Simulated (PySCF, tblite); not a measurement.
**C₂H₇Br₂FSi₂: geometry, infrared bands and NMR shifts**

Aim: predict the infrared bands and NMR shifts of C₂H₇Br₂FSi₂ (`C[Si@@H](F)[C@H](Br)[SiH2]Br`).

The runs use tblite 0.8.0 and PySCF 2.14.0, with density-fitted response routines of our own; the level of theory stands in each step. All values are computed, except where a source is named. Atoms are numbered from 0 throughout.

## 1. The starting structure

14 atoms, charge 0, multiplicity 1; geometry from: force field or distance geometry start.

Bonds of the start (Å): C0–Si1 1.85, Si1–F2 1.70, Si1–C3 1.85, C3–Br4 1.96, C3–Si5 1.85, Si5–Br6 2.24, C0–H7 1.11, C0–H8 1.09, C0–H9 1.12, Si1–H10 1.46, C3–H11 1.09, Si5–H12 1.47, Si5–H13 1.48.

## 2. Optimising the geometry with GFN2-xTB

Job settings and geometry (Å):

```
{"job": {"kind": "relax", "xc": "GFN2-xTB", "basis": "xTB"}, "charge": 0, "multiplicity": 1}
C     -2.096400     0.846700     0.261200
Si    -0.760700    -0.184600     1.029200
F     -1.529800    -1.586200     1.613200
C      0.521700    -0.745100    -0.185400
Br     0.795200    -2.669200     0.045600
Si     2.185200     0.026300     0.062500
Br     2.257400     2.193300    -0.508400
H     -2.592200     0.200000    -0.496000
H     -1.720700     1.781200    -0.166500
H     -2.876800     1.041800     1.042800
H     -0.219400     0.540600     2.176200
H      0.199000    -0.572500    -1.214400
H      3.121100    -0.682400    -0.826400
H      2.715500    -0.190600     1.424300
```

The run is started by

```sh
$ OMP_NUM_THREADS=1 python probes_run.py task.json out
```

This one command runs all jobs of the session in turn.

Output:

```text
step      E/eV     max force
  0    -661.14351    2.447
  1    -661.32967    1.039
  2    -661.39534    0.715
  3    -661.41857    0.464
  4    -661.47639    0.412
  5    -661.49414    0.382
  6    -661.51476    0.347
  7    -661.52185    0.245
  8    -661.52711    0.166
  9    -661.53020    0.171
 10    -661.53308    0.147
 11    -661.53476    0.095
 12    -661.53575    0.087
 13    -661.53648    0.069
 14    -661.53732    0.109
 15    -661.53844    0.130
 16    -661.53971    0.116
 17    -661.54073    0.093
 18    -661.54147    0.092
 19    -661.54227    0.098
 20    -661.54347    0.118
 21    -661.54509    0.169
 22    -661.54669    0.149
 23    -661.54799    0.088
 24    -661.54919    0.136
 25    -661.55062    0.149
 26    -661.55235    0.142
 27    -661.55392    0.115
 28    -661.55504    0.067
 29    -661.55601    0.086
 30    -661.55712    0.100
 31    -661.55823    0.096
 32    -661.55914    0.082
 33    -661.55990    0.072
 34    -661.56078    0.079
 35    -661.56193    0.106
 36    -661.56322    0.092
 37    -661.56441    0.120
 38    -661.56560    0.124
 39    -661.56707    0.103
 40    -661.56876    0.134
 41    -661.57012    0.098
 42    -661.57098    0.095
 43    -661.57166    0.086
 44    -661.57274    0.128
 45    -661.57463    0.202
 46    -661.57723    0.225
 47    -661.57939    0.148
 48    -661.58043    0.076
 49    -661.58097    0.081
 50    -661.58160    0.079
 51    -661.58237    0.075
 52    -661.58361    0.086
 53    -661.58474    0.112
 54    -661.58657    0.116
 55    -661.58826    0.106
 56    -661.58954    0.099
 57    -661.59043    0.087
 58    -661.59160    0.097
 59    -661.59338    0.123
 60    -661.59541    0.133
 61    -661.59692    0.088
 62    -661.59763    0.063
 63    -661.59810    0.071
 64    -661.59881    0.100
 65    -661.59965    0.107
 66    -661.60058    0.087
 67    -661.60135    0.065
 68    -661.60168    0.061
 69    -661.60228    0.083
 70    -661.60298    0.074
 71    -661.60378    0.064
 72    -661.60437    0.063
 73    -661.60477    0.050
 74    -661.60506    0.053
 75    -661.60537    0.040
 76    -661.60575    0.041
 77    -661.60611    0.043
 78    -661.60640    0.046
 79    -661.60663    0.042
 80    -661.60688    0.045
 81    -661.60721    0.040
 82    -661.60760    0.056
 83    -661.60798    0.053
 84    -661.60832    0.046
 85    -661.60872    0.059
 86    -661.60933    0.079
 87    -661.61026    0.100
 88    -661.61138    0.109
 89    -661.61232    0.074
 90    -661.61294    0.057
 91    -661.61347    0.064
 92    -661.61425    0.100
 93    -661.61566    0.159
 94    -661.61789    0.188
 95    -661.62014    0.165
 96    -661.62107    0.114
 97    -661.62151    0.106
 98    -661.61972    0.222
 99    -661.62332    0.048
100    -661.62377    0.044
101    -661.62416    0.040
102    -661.62487    0.059
103    -661.62547    0.063
104    -661.62633    0.058
105    -661.62703    0.054
106    -661.62740    0.033
107    -661.62748    0.055
108    -661.62767    0.026
109    -661.62773    0.022
110    -661.62787    0.021
111    -661.62805    0.030
112    -661.62824    0.033
113    -661.62836    0.021
114    -661.62843    0.018
115    -661.62848    0.018
116    -661.62855    0.023
117    -661.62866    0.032
118    -661.62876    0.027
119    -661.62885    0.017
120    -661.62890    0.022
121    -661.62895    0.026
122    -661.62904    0.029
123    -661.62916    0.025
124    -661.62930    0.028
125    -661.62939    0.031
126    -661.62946    0.029
127    -661.62952    0.016
128    -661.62958    0.011
129    -661.62959    0.009
```

Hardware: 1 thread of Arm Neoverse N1, shared host.

Step by step: (not every step is listed)

| step | energy from step 0 (eV) | largest force (eV/Å) |
| --- | --- | --- |
| 0 | 0.0000 | 2.4469 |
| 1 | -0.1862 | 1.0387 |
| 2 | -0.2518 | 0.7155 |
| 3 | -0.2751 | 0.4636 |
| 4 | -0.3329 | 0.4125 |
| 5 | -0.3506 | 0.3821 |
| 6 | -0.3713 | 0.3473 |
| 7 | -0.3783 | 0.2449 |
| 8 | -0.3836 | 0.1657 |
| 19 | -0.3988 | 0.0980 |
| 30 | -0.4136 | 0.1000 |
| 41 | -0.4266 | 0.0978 |
| 52 | -0.4401 | 0.0864 |
| 63 | -0.4546 | 0.0708 |
| 74 | -0.4615 | 0.0534 |
| 85 | -0.4652 | 0.0588 |
| 96 | -0.4776 | 0.1136 |
| 107 | -0.4840 | 0.0552 |
| 118 | -0.4853 | 0.0269 |
| 124 | -0.4858 | 0.0278 |
| 125 | -0.4859 | 0.0308 |
| 126 | -0.4860 | 0.0290 |
| 127 | -0.4860 | 0.0159 |
| 128 | -0.4861 | 0.0107 |
| 129 | -0.4861 | 0.0093 |

Distances of close pairs at the start and the end, largest changes first:

| bond | before (Å) | after (Å) | change (Å) |
| --- | --- | --- | --- |
| Si1–F2 | 1.702 | 1.613 | -0.089 |
| Si1–C3 | 1.853 | 1.914 | +0.060 |
| C3–Si5 | 1.850 | 1.895 | +0.045 |
| C0–H9 | 1.122 | 1.086 | -0.036 |
| C3–Br4 | 1.957 | 1.987 | +0.030 |
| C0–Si1 | 1.854 | 1.883 | +0.029 |
| C0–H7 | 1.112 | 1.087 | -0.025 |
| Si5–Br6 | 2.242 | 2.217 | -0.025 |

The end geometry stands in the next job.

## 3. Infrared spectrum with GFN2-xTB

Job settings and geometry (Å):

```
{"job": {"kind": "ir", "xc": "GFN2-xTB", "basis": "xTB"}, "charge": 0, "multiplicity": 1}
C     -1.778589     1.091895     0.403919
Si    -0.927728    -0.451125     1.069182
F     -1.982776    -1.668671     0.995319
C      0.538953    -0.997630    -0.031703
Br     1.267900    -2.687147     0.719167
Si     2.059170     0.127565    -0.149870
Br     1.441205     1.988733    -1.184878
H     -2.116092     0.952339    -0.620389
H     -1.135329     1.965193     0.416963
H     -2.653053     1.316850     1.006819
H     -0.486775    -0.411575     2.455258
H      0.181096    -1.271552    -1.025030
H      3.091160    -0.478099    -0.974659
H      2.500180     0.522751     1.177760
```

Output:

```text
mode    cm-1     km/mol
  1      18.5      4.41
  2      46.7      9.98
  3      70.4      5.23
  4      95.4      3.01
  5     110.0      1.65
  6     129.3      0.54
  7     164.5      7.85
  8     182.3      1.35
  9     206.1     24.39
 10     242.4      6.85
 11     427.6      4.66
 12     448.2     26.36
 13     534.5     77.07
 14     593.3      8.46
 15     627.3     72.35
 16     657.3    140.52
 17     682.9     39.21
 18     727.5    523.97
 19     756.8    233.76
 20     764.8    128.48
 21     807.3     48.01
 22     823.2     47.43
 23     846.4    183.33
 24     859.0    253.43
 25    1064.0     87.31
 26    1117.1      5.35
 27    1381.9     19.60
 28    1460.8      8.27
 29    1470.6      5.41
 30    2341.9     61.10
 31    2354.3    368.95
 32    2365.8    125.62
 33    2946.1     12.44
 34    3028.8     11.29
 35    3049.3     15.07
 36    3062.2     12.46
```

Which atoms move in the most intense modes:

| cm⁻¹ | km/mol | atoms |
| --- | --- | --- |
| 657 | 140.5 | H10 49 %, C3 20 % |
| 728 | 524.0 | H12 39 %, H13 32 % |
| 757 | 233.8 | H13 46 %, H12 44 % |
| 765 | 128.5 | F2 22 %, Si1 21 %, C0 19 % |
| 846 | 183.3 | Si1 34 %, F2 19 %, H8 13 %, C0 12 % |
| 859 | 253.4 | Si1 19 %, C3 19 %, H9 19 %, H11 11 % |
| 2354 | 368.9 | H13 49 %, H12 33 %, H10 14 % |
| 2366 | 125.6 | H12 61 %, H13 37 % |

## 4. Shielding tensors: PBE0/pcSseg-1

Settings changed since step 3:

```diff
@@ -1,2 +1,2 @@
-{"job": {"kind": "ir", "xc": "GFN2-xTB", "basis": "xTB"}, "charge": 0, "multiplicity": 1}
+{"job": {"kind": "nmr", "xc": "PBE0", "basis": "pcSseg-1"}, "charge": 0, "multiplicity": 1}
 C     -1.778589     1.091895     0.403919
```

With the program's defaults for keys left out, this is: GIAO PBE0/pcSseg-1 NMR shielding, non-relativistic, gas phase.

Output:

```text
coarse grid: 60456 points
cycle   1  E = -5905.9870880472  dE = -1.971e+00  |g| = 1.128e+00  |ddm| = 3.614e+00
cycle   2  E = -5905.9406700128  dE =  4.642e-02  |g| = 9.779e-01  |ddm| = 1.203e+00
cycle   3  E = -5906.0592003216  dE = -1.185e-01  |g| = 3.192e-01  |ddm| = 9.108e-01
cycle   4  E = -5906.0732337811  dE = -1.403e-02  |g| = 5.899e-02  |ddm| = 2.149e-01
cycle   5  E = -5906.0736556963  dE = -4.219e-04  |g| = 1.722e-02  |ddm| = 5.189e-02
cycle   6  E = -5906.0737295537  dE = -7.386e-05  |g| = 4.463e-03  |ddm| = 1.954e-02
cycle   7  E = -5906.0737343035  dE = -4.750e-06  |g| = 1.493e-03  |ddm| = 5.363e-03
final grid: 121624 points
cycle   8  E = -5906.0737640175  dE =  4.754e-07  |g| = 2.068e-03  |ddm| = 3.252e-03
cycle   9  E = -5906.0737626260  dE =  1.392e-06  |g| = 3.090e-03  |ddm| = 4.433e-03
cycle  10  E = -5906.0737651005  dE = -2.475e-06  |g| = 2.704e-04  |ddm| = 2.775e-03
cycle  11  E = -5906.0737651195  dE = -1.903e-08  |g| = 2.319e-05  |ddm| = 2.455e-04
cycle  12  E = -5906.0737651196  dE = -7.640e-11  |g| = 7.994e-06  |ddm| = 2.349e-05
converged SCF energy = -5906.0737651196

GIAO shielding tensors (ppm)
atom      isotropic    diamagn.    paramagn.     s11        s22        s33       span
  0 C      184.065     255.698     -71.633    172.106    189.050    191.040     18.934
  1 Si     328.518     877.348    -548.830    292.507    343.024    350.025     57.518
  2 F      369.299     467.345     -98.046    348.071    372.433    387.392     39.321
  3 C      156.579     258.655    -102.076    136.083    146.159    187.494     51.410
  4 Br    2384.821    3121.834    -737.013   1953.548   2163.598   3037.318   1083.771
  5 Si     382.538     877.926    -495.387    358.571    375.551    413.493     54.922
  6 Br    2671.150    3126.724    -455.574   2453.823   2707.087   2852.539    398.715
  7 H       31.081      31.829      -0.748     27.500     29.171     36.571      9.071
  8 H       31.204      32.204      -1.000     24.783     31.129     37.699     12.917
  9 H       31.108      28.241       2.867     26.079     27.734     39.511     13.432
 10 H       26.583      28.904      -2.320     23.873     24.905     30.972      7.100
 11 H       28.923      32.488      -3.565     22.872     28.696     35.201     12.330
 12 H       26.494      27.440      -0.945     20.597     26.820     32.066     11.470
 13 H       26.774      28.080      -1.307     22.016     26.504     31.802      9.786
```

It took 84 s on 1 thread of Arm Neoverse N1, shared host; peak memory 1.1 GiB.

The references, computed at this level on geometries of the same kind, shield at (ppm): ¹H TMS 31.72, ¹³C TMS 186.9, ²⁹Si TMS 349.2, ¹⁹F CFCl3 170.9, ⁷⁹Br HBr 2622. Their shielding less the atom's gives the shift. The references are single molecules in the gas phase, so shifts against H2O, NH3, PH3, H3PO4 or CFCl3 are not on the usual liquid scales and can be off by tens of ppm. Atoms listed in one row are averaged.

| atoms | environment | σ (ppm) | δ (ppm) | δ scaled to CDCl3 |
| --- | --- | --- | --- | --- |
| C3 | sp3 CH bonded to Br and 2 Si | 156.6 | 30.3 | 12.9 |
| C0 | methyl carbon bonded to Si | 184.1 | 2.9 | 0.9 |
| H12 | hydrogen on a silicon bonded to C, Br | 26.49 | 5.22 | – |
| H10 | hydrogen on a silicon bonded to 2 C, F | 26.58 | 5.13 | – |
| H13 | hydrogen on a silicon bonded to C, Br | 26.77 | 4.94 | – |
| H11 | hydrogen on an sp3 CH bonded to Br and 2 Si | 28.92 | 2.79 | 2.74 |
| H7, H8, H9 | hydrogen on a methyl carbon bonded to Si | 31.13 | 0.59 | 0.66 |
| Si1 | silicon bonded to 2 C, F, H | 328.5 | 20.6 | – |
| Si5 | silicon bonded to C, Br, 2 H | 382.5 | -33.4 | – |
| F2 | fluorine bonded to Si | 369.3 | -198.4 | – |
| Br4 | bromine bonded to C | 2385 | 237 | – |
| Br6 | bromine bonded to Si | 2671 | -49 | – |

The scaled column applies a straight-line fit of computed shieldings to shifts measured in CDCl3, with any fitted terms for Cl, Br or S neighbours, and one for carbons that bear F (root-mean-square error 0.16 ppm for H, 1.9 ppm for C).

Charges from the same density, by scheme (e):

| atoms | Mulliken | IAO | Hirshfeld | ESP fit |
| --- | --- | --- | --- | --- |
| C0 | -0.66 | -0.75 | -0.22 | -0.57 |
| Si1 | 1.10 | 1.23 | 0.43 | 0.90 |
| F2 | -0.42 | -0.53 | -0.21 | -0.34 |
| C3 | -0.78 | -0.72 | -0.19 | -0.80 |
| Br4 | -0.13 | -0.03 | -0.01 | 0.02 |
| Si5 | 0.75 | 0.73 | 0.31 | 0.17 |
| Br6 | -0.37 | -0.27 | -0.09 | -0.12 |

Mayer bond orders: C0–Si1 0.96, Si1–F2 0.94, Si1–C3 0.78, C3–Br4 0.98, C3–Si5 0.84, Si5–Br6 0.91.

## 5. Results

| quantity | value |
| --- | --- |
| strongest single infrared mode (GFN2-xTB) | 728 cm⁻¹, 524 km/mol |
| zero-point energy (GFN2-xTB) | 52.1 kcal/mol |
| ¹³C shifts against TMS (PBE0/pcSseg-1) | 30.3, 2.9 ppm |
| ¹H shifts against TMS (PBE0/pcSseg-1, means over atoms taken as alike) | 5.22, 5.13, 4.94, 2.79, 0.59 ppm |
| ²⁹Si shifts against TMS (PBE0/pcSseg-1) | 20.6, -33.4 ppm |
| ¹⁹F shifts against CFCl3 (PBE0/pcSseg-1) | -198.4 ppm |
| ⁷⁹Br shifts against HBr (PBE0/pcSseg-1) | 237, -49 ppm |

**Reading.** Relaxing lowered the energy by 0.486 eV in 129 steps; the close pair that moved most is Si1–F2, from 1.702 to 1.613 Å. No mode is imaginary among the 36: a minimum at this level. The strongest single mode, at 728 cm⁻¹, moves mainly H12 and H13. GFN2-xTB is a fitted tight-binding method: band positions and strengths are rough. Its intensities can rank the bands wrongly. C3 stands next to heavy halogen, whose spin-orbit shielding this run leaves out, so the computed shift lies too far downfield, most of all for carbon beside Br or I. At PBE0/pcSseg-1: The widest tensor belongs to Br4: span 1084 ppm, with a paramagnetic part of -737 ppm. Spin-orbit coupling is left out, which matters for shieldings and couplings at and beside the heavy atoms.
